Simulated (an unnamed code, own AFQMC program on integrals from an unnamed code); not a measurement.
# CHGe (doublet): AFQMC on the coupled-cluster ladder, cc-pVTZ, part 2 of 2

unnamed code, Gaussian basis, and an in-house AFQMC program on its integrals; all values are calculated; cc-pVTZ, frozen cores. The steps go on from the part before.

## (12) Phaseless AFQMC, CISD trial on UHF

It reads the integrals that the CCSD(T) run on this determinant wrote.

Run with:

```bash
afqmc ham --method phaseless --trial cisd --walkers 1400 --populations 20 --least-time 60 --time-step 0.005 --steps-per-block 50 --equilibration-blocks 28 --max-blocks 4000 --target-error 0.00018 --factor-cut 1e-05 --start spin_pure --seed 6983 --release-times 0.24,0.51,0.99,1.62,2.4 --release-step 0.03 --release-every 3 --taylor-order 6
```

Output:

```text
orbitals 72  electrons 5 4  factors 489 of 540
reference energy -2113.62827543 Eh
CCSD correlation -0.26409344 Eh in 15 cycles, weight of the determinant in the CISD state 0.8292
energy of the start -2113.891671 Eh
 block  time / (1/Eh)  mean weight  energy / Eh
     1     0.250  0.9994  -2113.889524
     2     0.500  0.9997  -2113.892787
     3     0.750  1.0000  -2113.896504
     4     1.000  0.9998  -2113.900333
     5     1.250  1.0001  -2113.902682
     6     1.500  0.9999  -2113.904419
     7     1.750  0.9995  -2113.907170
     8     2.000  1.0001  -2113.907250
     9     2.250  1.0002  -2113.907988
    10     2.500  0.9998  -2113.909536
    15     3.750  1.0002  -2113.913211
    22     5.500  1.0002  -2113.911856
    29     7.250  0.9998  -2113.908833
    36     9.000  0.9999  -2113.910730
    43    10.750  0.9998  -2113.911835
    50    12.500  1.0005  -2113.908987
    57    14.250  1.0000  -2113.911797
    64    16.000  0.9993  -2113.908881
    71    17.750  1.0003  -2113.913174
    78    19.500  1.0000  -2113.911630
    85    21.250  1.0001  -2113.908305
    92    23.000  0.9998  -2113.913169
    99    24.750  0.9999  -2113.913902
   106    26.500  0.9999  -2113.912243
   113    28.250  0.9991  -2113.909008
   120    30.000  1.0001  -2113.911261
   127    31.750  0.9999  -2113.908905
   134    33.500  1.0007  -2113.909090
   141    35.250  0.9998  -2113.909919
   148    37.000  0.9999  -2113.913542
   155    38.750  1.0003  -2113.911920
   162    40.500  0.9995  -2113.911621
   169    42.250  0.9996  -2113.912117
   176    44.000  1.0006  -2113.908490
   183    45.750  1.0000  -2113.908674
   190    47.500  1.0001  -2113.911061
   197    49.250  0.9999  -2113.909878
   204    51.000  0.9999  -2113.908991
   211    52.750  1.0000  -2113.913662
   218    54.500  0.9999  -2113.907094
   225    56.250  1.0001  -2113.909827
   232    58.000  0.9998  -2113.910213
   239    59.750  0.9999  -2113.912065
   246    61.500  0.9992  -2113.909667
   253    63.250  0.9996  -2113.908130
   260    65.000  1.0001  -2113.910651
   267    66.750  1.0002  -2113.911129
   274    68.500  1.0002  -2113.911358
   281    70.250  1.0001  -2113.913357
   288    72.000  1.0002  -2113.910922
error from the spread of 20 populations
released: time / (1/Eh)  energy / Eh  error  mean overlap
  0.24  -2113.911594  0.000189  0.9999
  0.51  -2113.912388  0.000238  0.9955
  0.99  -2113.913155  0.000193  0.9945
  1.62  -2113.913362  0.000472  0.9903
  2.40  -2113.913994  0.000270  0.9914
energy -2113.911099 +/- 0.000297 Eh
```

Energy -57522.4514 ± 0.0081 eV. Caveats: constraint bias not in the error; error above the target.

## (13) Phaseless AFQMC, single-determinant trial on UHF

It reads the integrals that the CCSD(T) run on this determinant wrote.

Run with:

```bash
afqmc ham --method phaseless --trial hf --walkers 1400 --populations 20 --least-time 40 --time-step 0.005 --steps-per-block 20 --equilibration-blocks 112 --max-blocks 4000 --target-error 0.0009000000000000001 --factor-cut 1e-05 --start spin_pure --seed 4248 --taylor-order 6
```

Output:

```text
orbitals 72  electrons 5 4  factors 489 of 540
reference energy -2113.62827543 Eh
CCSD correlation -0.26409344 Eh in 15 cycles, weight of the determinant in the CISD state 0.8292
energy of the start -2113.628550 Eh
 block  time / (1/Eh)  mean weight  energy / Eh
     1     0.100  1.0007  -2113.680020
     2     0.200  1.0020  -2113.719055
     3     0.300  1.0012  -2113.746535
     4     0.400  1.0010  -2113.767974
     5     0.500  1.0015  -2113.785559
     6     0.600  1.0015  -2113.800350
     7     0.700  1.0009  -2113.809947
     8     0.800  1.0006  -2113.825234
     9     0.900  1.0005  -2113.836256
    10     1.000  1.0005  -2113.842635
    15     1.500  0.9995  -2113.870051
    29     2.900  0.9992  -2113.900746
    43     4.300  0.9998  -2113.910753
    57     5.700  0.9997  -2113.897250
    71     7.100  1.0011  -2113.904324
    85     8.500  0.9999  -2113.913171
    99     9.900  0.9995  -2113.908477
   113    11.300  0.9998  -2113.907239
   127    12.700  1.0003  -2113.907390
   141    14.100  1.0004  -2113.908760
   155    15.500  1.0001  -2113.888346
   169    16.900  1.0000  -2113.891006
   183    18.300  0.9996  -2113.892962
   197    19.700  0.9992  -2113.898563
   211    21.100  0.9999  -2113.898023
   225    22.500  1.0005  -2113.895592
   239    23.900  1.0007  -2113.891847
   253    25.300  1.0001  -2113.895329
   267    26.700  1.0000  -2113.912608
   281    28.100  0.9999  -2113.892099
   295    29.500  1.0005  -2113.904270
   309    30.900  0.9997  -2113.899561
   323    32.300  1.0003  -2113.898260
   337    33.700  1.0001  -2113.917969
   351    35.100  1.0006  -2113.898546
   365    36.500  1.0006  -2113.898989
   379    37.900  1.0000  -2113.916942
   393    39.300  0.9994  -2113.907798
   407    40.700  0.9990  -2113.905316
   421    42.100  1.0000  -2113.901955
   435    43.500  1.0002  -2113.906302
   449    44.900  0.9997  -2113.900058
   463    46.300  1.0003  -2113.912895
   477    47.700  1.0000  -2113.908456
   491    49.100  0.9991  -2113.896751
   505    50.500  0.9997  -2113.901513
   519    51.900  1.0006  -2113.900726
   533    53.300  0.9996  -2113.895437
   547    54.700  0.9995  -2113.905933
   561    56.100  1.0002  -2113.910183
error from the spread of 20 populations
energy -2113.901409 +/- 0.001366 Eh
```

Energy -57522.1877 ± 0.0372 eV. Caveats: constraint bias not in the error; error above the target.

## (14) Free-projection AFQMC, CISD trial on UHF

It reads the integrals that the CCSD(T) run on this determinant wrote.

Run with:

```bash
afqmc ham --method free --trial cisd --walkers 1400 --time-step 0.03 --max-blocks 4000 --target-error 0.00036 --factor-cut 1e-05 --seed 2310 --times 0,0.3,0.6,1.2,1.8,2.4,3.6,4.8,6 --taylor-order 8
```

Output:

```text
orbitals 72  electrons 5 4  factors 489 of 540
reference energy -2113.62827543 Eh
CCSD correlation -0.26409344 Eh in 15 cycles, weight of the determinant in the CISD state 0.8292
repeat  energy at the last time / Eh  error
    10  -2113.916953  0.001545
    20  -2113.917625  0.001360
    30  -2113.916177  0.001170
    40  -2113.915600  0.000989
time / (1/Eh)  energy / Eh  error  mean overlap
  0.00  -2113.892461  0.000070  1.2066
  0.30  -2113.903266  0.000109  1.2052
  0.60  -2113.907593  0.000139  1.2050
  1.20  -2113.910878  0.000152  1.2106
  1.80  -2113.912485  0.000208  1.2162
  2.40  -2113.912995  0.000237  1.2292
  3.60  -2113.913757  0.000385  1.2625
  4.80  -2113.914438  0.000563  1.2835
  6.00  -2113.915485  0.000853  1.3025
energy -2113.915485 +/- 0.000853 Eh
```

Energy -57522.5708 ± 0.0232 eV. Caveats: remainder of the start not in the error; error above the target.

## (15) All levels side by side

On the UHF determinant, counted from CCSDT(Q) (a yardstick, not exact):

```csv
level,energy (eV),from CCSDT(Q) (kcal/mol),statistical error (kcal/mol)
HF,-57514.7554,+179.63,
MP2,-57521.4303,+25.70,
CCSD,-57521.9417,+13.91,
CCSD(T),-57522.4546,+2.08,
CCSDT(Q),-57522.5448,0.00,
"Phaseless AFQMC, CISD trial, step 0.005, 1400 walkers",-57522.4514,+2.15,0.19
"Phaseless AFQMC, single-determinant trial, step 0.005, 1400 walkers",-57522.1877,+8.24,0.86
"Free-projection AFQMC, CISD trial, step 0.03, 1400 walkers",-57522.5708,-0.60,0.54
```

The functionals' totals stand on their own zeros and serve differences with other points: PBE -57556.678 eV; r2SCAN -57565.582 eV; PBE0 -57557.835 eV; B3LYP -57567.773 eV; wB97M-V -57562.671 eV; B2PLYP -57554.272 eV.

## (16) Summary of results

This closing draws on all 2 parts.

| quantity | value |
| --- | --- |
| CCSD(T) on UHF from CCSDT(Q) | +2.08 kcal/mol |
| Phaseless AFQMC, CISD trial on UHF from CCSDT(Q) | +2.15 ± 0.19 kcal/mol |
| Phaseless AFQMC, single-determinant trial on UHF from CCSDT(Q) | +8.24 ± 0.86 kcal/mol |
| Free-projection AFQMC, CISD trial on UHF from CCSDT(Q) | -0.60 ± 0.54 kcal/mol |

**Reading.** On UHF the phaseless walk with the CISD trial lies +2.15 kcal/mol from CCSDT(Q), 12 times its error bar. A single-determinant trial moves the result by +6.08 kcal/mol. Free projection has no constraint; at the last time it gives -0.60 ± 0.54 kcal/mol, and from a start that isn't spin pure other spins can mix in. Error bars are statistical and leave out the constraint, the time step and what remains of the start.
